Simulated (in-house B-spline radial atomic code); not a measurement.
# Lv³⁺: density, ELF and screening along the radius, part 2 of 2

How do the shells of Lv³⁺ show in real space, and how much do the settings move them?

Calculated with an in-house B-spline radial atomic code; several methods, spin-polarised, as named in each step. How do the shells of Lv³⁺ show in real space, and how much do the settings move them? Earlier steps stand in the parts before.

## 4. Hartree-Fock, X2C

Settings of the run:

```ini
Z = 116
electrons = 113.0
configuration = [Rn] 5f14 6d10 7s2 7p1
hamiltonian = x2c
method = hf
spin_polarised = True
nucleus = fermi
rms_radius = 6.122588435307758
mass_number = 293
atomic_mass = 293.204583
speed_of_light = 137.035999084
```

From the record:

```text
{
  "status": "converged",
  "scf [iteration, energy, orbital gradient]": [
    [1, -51761.8662126, 3.75],
    [2, -51774.5171932, 0.324],
    [3, -51775.3787484, 0.138],
    [4, -51775.48312, 0.0572],
    [5, -51775.4979753, 0.0122],
    [6, -51775.4992612, 0.00116],
    [7, -51775.4992799, 0.000351],
    [8, -51775.4992833, 8.63e-05],
    [9, -51775.4992834, 8.66e-06],
    [10, -51775.4992834, 8.08e-07]
  ],
  "energy [hartree]": {"total": -51775.4992834, "kinetic": 77065.4423358, "nuclear": -146293.583808, "coulomb": 18208.0603116, "exact_exchange": -755.418122823},
  "orbitals [hartree, bohr; first row names the columns]": [
    ["name", "occ", "eps", "<r>"],
    ["1s up", 1.0, -7788.4423, 0.0080552],
    ["1s down", 1.0, -7788.4414, 0.0080552],
    ["2s up", 1.0, -1622.3295, 0.037079],
    ["2s down", 1.0, -1622.3293, 0.037079],
    ["2p up", 3.0, -1210.4073, 0.038313],
    ["2p down", 3.0, -1210.4064, 0.038313],
    ["3s up", 1.0, -444.02583, 0.099849],
    ["3s down", 1.0, -444.02499, 0.099849],
    ["3p up", 3.0, -333.81553, 0.10966],
    ["3p down", 3.0, -333.8143, 0.10966],
    ["3d up", 5.0, -262.27901, 0.10357],
    ["3d down", 5.0, -262.27872, 0.10357],
    ["4s up", 1.0, -132.39157, 0.21477],
    ["4s down", 1.0, -132.39015, 0.21477],
    ["4p up", 3.0, -96.34892, 0.2413],
    ["4p down", 3.0, -96.347259, 0.24131],
    ["4d up", 5.0, -69.24279, 0.25234],
    ["4d down", 5.0, -69.242223, 0.25234],
    ["5s up", 1.0, -37.457816, 0.42491],
    ["5s down", 1.0, -37.455049, 0.42492],
    ["5p up", 3.0, -25.265457, 0.48942],
    ["5p down", 3.0, -25.262817, 0.48943],
    ["4f up", 7.0, -46.273355, 0.23901],
    ["4f down", 7.0, -46.272939, 0.23901],
    ["5d up", 5.0, -15.186271, 0.5539],
    ["5d down", 5.0, -15.184921, 0.55385],
    ["6s up", 1.0, -8.8217243, 0.85354],
    ["6s down", 1.0, -8.81316, 0.85398],
    ["6p up", 3.0, -5.1935154, 1.0482],
    ["6p down", 3.0, -5.1879166, 1.0483],
    ["5f up", 7.0, -6.2640751, 0.64137],
    ["5f down", 7.0, -6.2626326, 0.64136],
    ["6d up", 5.0, -2.2280546, 1.3862],
    ["6d down", 5.0, -2.2190235, 1.376],
    ["7s up", 1.0, -1.9286547, 1.9155],
    ["7s down", 1.0, -1.86063, 1.8889],
    ["7p up", 1.0, -1.1809917, 2.5522]
  ],
  "sum_r [bohr^k]": {"-1": 1385.035, "1": 56.42961, "2": 60.44464}
}
```

Run time: 0.74 s. Hardware: 1 thread, shared host.

The record's radial tables, every 4th point:

```csv
r (bohr),4πr²n (1/bohr),ELF,screened charge r·V (e),reduced gradient s,4πr²(n↑−n↓)
0.00276,220.7,0.9951,112.7,0.8211,-0.0004263
0.00694,183.4,0.7215,108.9,0.8704,0.002893
0.0175,194.4,0.5122,101.1,0.2956,0.01099
0.0440,200.2,0.4165,86.43,0.4719,-0.004356
0.111,208.9,0.5510,62.83,0.4140,0.001405
0.280,126.1,0.5079,34.79,0.5004,-0.0009059
0.704,48.73,0.4643,12.74,0.4670,0.08063
1.77,7.507,0.4953,3.825,0.8257,0.3534
4.47,0.04967,0.04127,3.002,6.683,0.04341
```

## 5. PW91, X2C

Changes to the settings of step 4:

```diff
@@ -4,3 +4,3 @@
 hamiltonian = x2c
-method = hf
+method = pw91,pw91
 spin_polarised = True
```

From the record:

```text
{
  "status": "converged",
  "scf [iteration, energy, orbital gradient]": [
    [1, -51785.6388656, 3.78],
    [2, -51797.0621529, 0.393],
    [3, -51798.9383966, 0.164],
    [4, -51799.0853941, 0.0644],
    [5, -51799.0965997, 0.0162],
    [6, -51799.0990516, 0.00255],
    [7, -51799.0991668, 0.000327],
    [8, -51799.0991702, 8.58e-05],
    [9, -51799.0991703, 3.89e-06],
    [10, -51799.0991703, 1.63e-07]
  ],
  "energy [hartree]": {"total": -51799.0991703, "kinetic": 77175.6100669, "nuclear": -146404.945444, "coulomb": 18209.5209825, "xc": -779.284776092},
  "orbitals [hartree, bohr; first row names the columns]": [
    ["name", "occ", "eps", "<r>"],
    ["1s up", 1.0, -7737.8044, 0.0080606],
    ["1s down", 1.0, -7737.8039, 0.0080606],
    ["2s up", 1.0, -1603.5189, 0.037097],
    ["2s down", 1.0, -1603.5187, 0.037097],
    ["2p up", 3.0, -1195.8288, 0.038312],
    ["2p down", 3.0, -1195.8284, 0.038312],
    ["3s up", 1.0, -434.64497, 0.099903],
    ["3s down", 1.0, -434.64466, 0.099903],
    ["3p up", 3.0, -326.2452, 0.10972],
    ["3p down", 3.0, -326.24489, 0.10972],
    ["3d up", 5.0, -256.23675, 0.1035],
    ["3d down", 5.0, -256.23648, 0.1035],
    ["4s up", 1.0, -127.42966, 0.21473],
    ["4s down", 1.0, -127.42926, 0.21473],
    ["4p up", 3.0, -92.234897, 0.2419],
    ["4p down", 3.0, -92.234483, 0.2419],
    ["4d up", 5.0, -66.119636, 0.25301],
    ["4d down", 5.0, -66.119207, 0.25301],
    ["5s up", 1.0, -35.212264, 0.42235],
    ["5s down", 1.0, -35.211519, 0.42235],
    ["5p up", 3.0, -23.307781, 0.48853],
    ["5p down", 3.0, -23.307095, 0.48853],
    ["4f up", 7.0, -44.079195, 0.23961],
    ["4f down", 7.0, -44.078787, 0.23961],
    ["5d up", 5.0, -13.777163, 0.5538],
    ["5d down", 5.0, -13.776294, 0.55378],
    ["6s up", 1.0, -7.9437598, 0.84403],
    ["6s down", 1.0, -7.9418474, 0.84404],
    ["6p up", 3.0, -4.542054, 1.0403],
    ["6p down", 3.0, -4.5400529, 1.0398],
    ["5f up", 7.0, -5.5856727, 0.64125],
    ["5f down", 7.0, -5.5844904, 0.64121],
    ["6d up", 5.0, -1.945998, 1.3939],
    ["6d down", 5.0, -1.9380817, 1.3876],
    ["7s up", 1.0, -1.7338785, 1.8936],
    ["7s down", 1.0, -1.711285, 1.8852],
    ["7p up", 1.0, -1.0535812, 2.5274]
  ],
  "sum_r [bohr^k]": {"-1": 1386.384, "1": 56.41152, "2": 60.3255}
}
```

Wall time 0.47 s (1 thread, shared host).

The record's radial tables, every 4th point:

| r (bohr) | 4πr²n (1/bohr) | ELF | screened charge r·V (e) | reduced gradient s | 4πr²(n↑−n↓) |
| --- | --- | --- | --- | --- | --- |
| 0.00275 | 220.7 | 0.9951 | 112.8 | 0.8223 | 0.00004 |
| 0.00692 | 183.6 | 0.7233 | 109.0 | 0.8702 | 0.002728 |
| 0.0174 | 193.6 | 0.5073 | 101.2 | 0.2974 | 0.01054 |
| 0.0438 | 200.8 | 0.4212 | 86.52 | 0.4732 | -0.002508 |
| 0.110 | 211.1 | 0.5615 | 63.09 | 0.4108 | 0.001765 |
| 0.278 | 128.3 | 0.5185 | 34.98 | 0.4937 | 0.0001835 |
| 0.699 | 49.51 | 0.4714 | 12.86 | 0.4633 | 0.07802 |
| 1.76 | 7.713 | 0.5010 | 3.839 | 0.8072 | 0.3675 |
| 4.43 | 0.05069 | 0.03523 | 3.002 | 6.517 | 0.04346 |

## 6. AM05, X2C

Changes to the settings of step 5:

```diff
@@ -4,3 +4,3 @@
 hamiltonian = x2c
-method = pw91,pw91
+method = am05
 spin_polarised = True
```

From the record:

```text
{
  "status": "converged",
  "scf [iteration, energy, orbital gradient]": [
    [1, -51754.1004693, 3.86],
    [2, -51765.7845966, 0.405],
    [3, -51767.6607583, 0.168],
    [4, -51767.8108338, 0.0658],
    [5, -51767.822461, 0.0164],
    [6, -51767.8249542, 0.00263],
    [7, -51767.8250738, 0.000338],
    [8, -51767.8250773, 8.74e-05],
    [9, -51767.8250775, 4.43e-06],
    [10, -51767.8250775, 2.32e-07]
  ],
  "energy [hartree]": {"total": -51767.8250775, "kinetic": 77069.9669999, "nuclear": -146296.850298, "coulomb": 18206.7183848, "xc": -747.660164188},
  "orbitals [hartree, bohr; first row names the columns]": [
    ["name", "occ", "eps", "<r>"],
    ["1s up", 1.0, -7730.1246, 0.0080692],
    ["1s down", 1.0, -7730.1239, 0.0080692],
    ["2s up", 1.0, -1601.9846, 0.037128],
    ["2s down", 1.0, -1601.9843, 0.037128],
    ["2p up", 3.0, -1195.426, 0.038324],
    ["2p down", 3.0, -1195.4256, 0.038324],
    ["3s up", 1.0, -434.23303, 0.099974],
    ["3s down", 1.0, -434.2327, 0.099974],
    ["3p up", 3.0, -326.12884, 0.10976],
    ["3p down", 3.0, -326.1285, 0.10976],
    ["3d up", 5.0, -256.20733, 0.10351],
    ["3d down", 5.0, -256.20705, 0.10351],
    ["4s up", 1.0, -127.28461, 0.21486],
    ["4s down", 1.0, -127.28422, 0.21486],
    ["4p up", 3.0, -92.176702, 0.24204],
    ["4p down", 3.0, -92.176283, 0.24204],
    ["4d up", 5.0, -66.105011, 0.25312],
    ["4d down", 5.0, -66.104583, 0.25312],
    ["5s up", 1.0, -35.192069, 0.42227],
    ["5s down", 1.0, -35.191365, 0.42227],
    ["5p up", 3.0, -23.28501, 0.48855],
    ["5p down", 3.0, -23.284299, 0.48855],
    ["4f up", 7.0, -44.082995, 0.23965],
    ["4f down", 7.0, -44.082586, 0.23965],
    ["5d up", 5.0, -13.762941, 0.55396],
    ["5d down", 5.0, -13.762036, 0.55395],
    ["6s up", 1.0, -7.947939, 0.84395],
    ["6s down", 1.0, -7.9462296, 0.84398],
    ["6p up", 3.0, -4.5440246, 1.0398],
    ["6p down", 3.0, -4.5424316, 1.0395],
    ["5f up", 7.0, -5.5825538, 0.64143],
    ["5f down", 7.0, -5.5813931, 0.6414],
    ["6d up", 5.0, -1.9454022, 1.3936],
    ["6d down", 5.0, -1.9382271, 1.3868],
    ["7s up", 1.0, -1.7334076, 1.8928],
    ["7s down", 1.0, -1.710556, 1.8804],
    ["7p up", 1.0, -1.051649, 2.5152]
  ],
  "sum_r [bohr^k]": {"-1": 1385.152, "1": 56.39378, "2": 60.20767}
}
```

Wall time 0.47 s (1 thread, shared host).

Fields along the radius, from the same record (one point in 4):

```
r (bohr)  4πr²n (1/bohr)      ELF  screened charge r·V (e)  reduced gradient s  4πr²(n↑−n↓)
 0.00275           220.4   0.9951                    112.8              0.8219     -0.00002
 0.00691           183.8   0.7257                    109.0              0.8699     0.002748
  0.0174           193.5   0.5067                    101.2              0.2976      0.01065
  0.0437           201.2   0.4240                    86.57              0.4741    -0.002544
   0.110           211.1   0.5617                    63.09              0.4103     0.001900
   0.277           129.4   0.5241                    35.09              0.4911   -0.0001295
   0.696           49.97   0.4743                    12.93              0.4619      0.07576
    1.75           7.860   0.5033                    3.854              0.8001       0.3561
    4.41         0.04938  0.03637                    3.002               6.774      0.04202
```

## 7. Results

What follows sums up all 2 parts.

| run | total energy (hartree) | highest level (eV) | radius holding 50 / 90 / 99 % (bohr) | radius at n = 0.001 (bohr) | ELF minima on the full grid (bohr) |
| --- | --- | --- | --- | --- | --- |
| LDA (VWN5), X2C | -51764.0753 | -28.920 | 0.306 / 1.21 / 2.46 | 3.77 | 0.011, 0.055, 0.14, 0.35, 0.88 |
| PBE, X2C | -51795.8624 | -28.581 | 0.306 / 1.21 / 2.46 | 3.77 | 0.011, 0.055, 0.14, 0.35, 0.88 |
| Hartree-Fock, X2C | -51775.4993 | -32.136 | 0.305 / 1.21 / 2.47 | 3.79 | 0.011, 0.056, 0.14, 0.35, 0.89 |
| PW91, X2C | -51799.0992 | -28.669 | 0.306 / 1.21 / 2.46 | 3.77 | 0.011, 0.055, 0.14, 0.35, 0.88 |
| AM05, X2C | -51767.8251 | -28.617 | 0.306 / 1.21 / 2.46 | 3.76 | 0.011, 0.055, 0.14, 0.35, 0.88 |

What this shows: In the first run ELF has 5 minima on the grid, which mark the borders between shells. On the record's full grid the screened charge (r times the electrostatic potential) falls from 115.7 near the nucleus to 3.00 at 8.8 bohr; far out it tends to the net charge, 3. The grid is coarse (about 26 % a step), so the places of minima are rough. For X2C runs ELF uses the non-relativistic kinetic energy density, and the fields carry no picture-change correction.
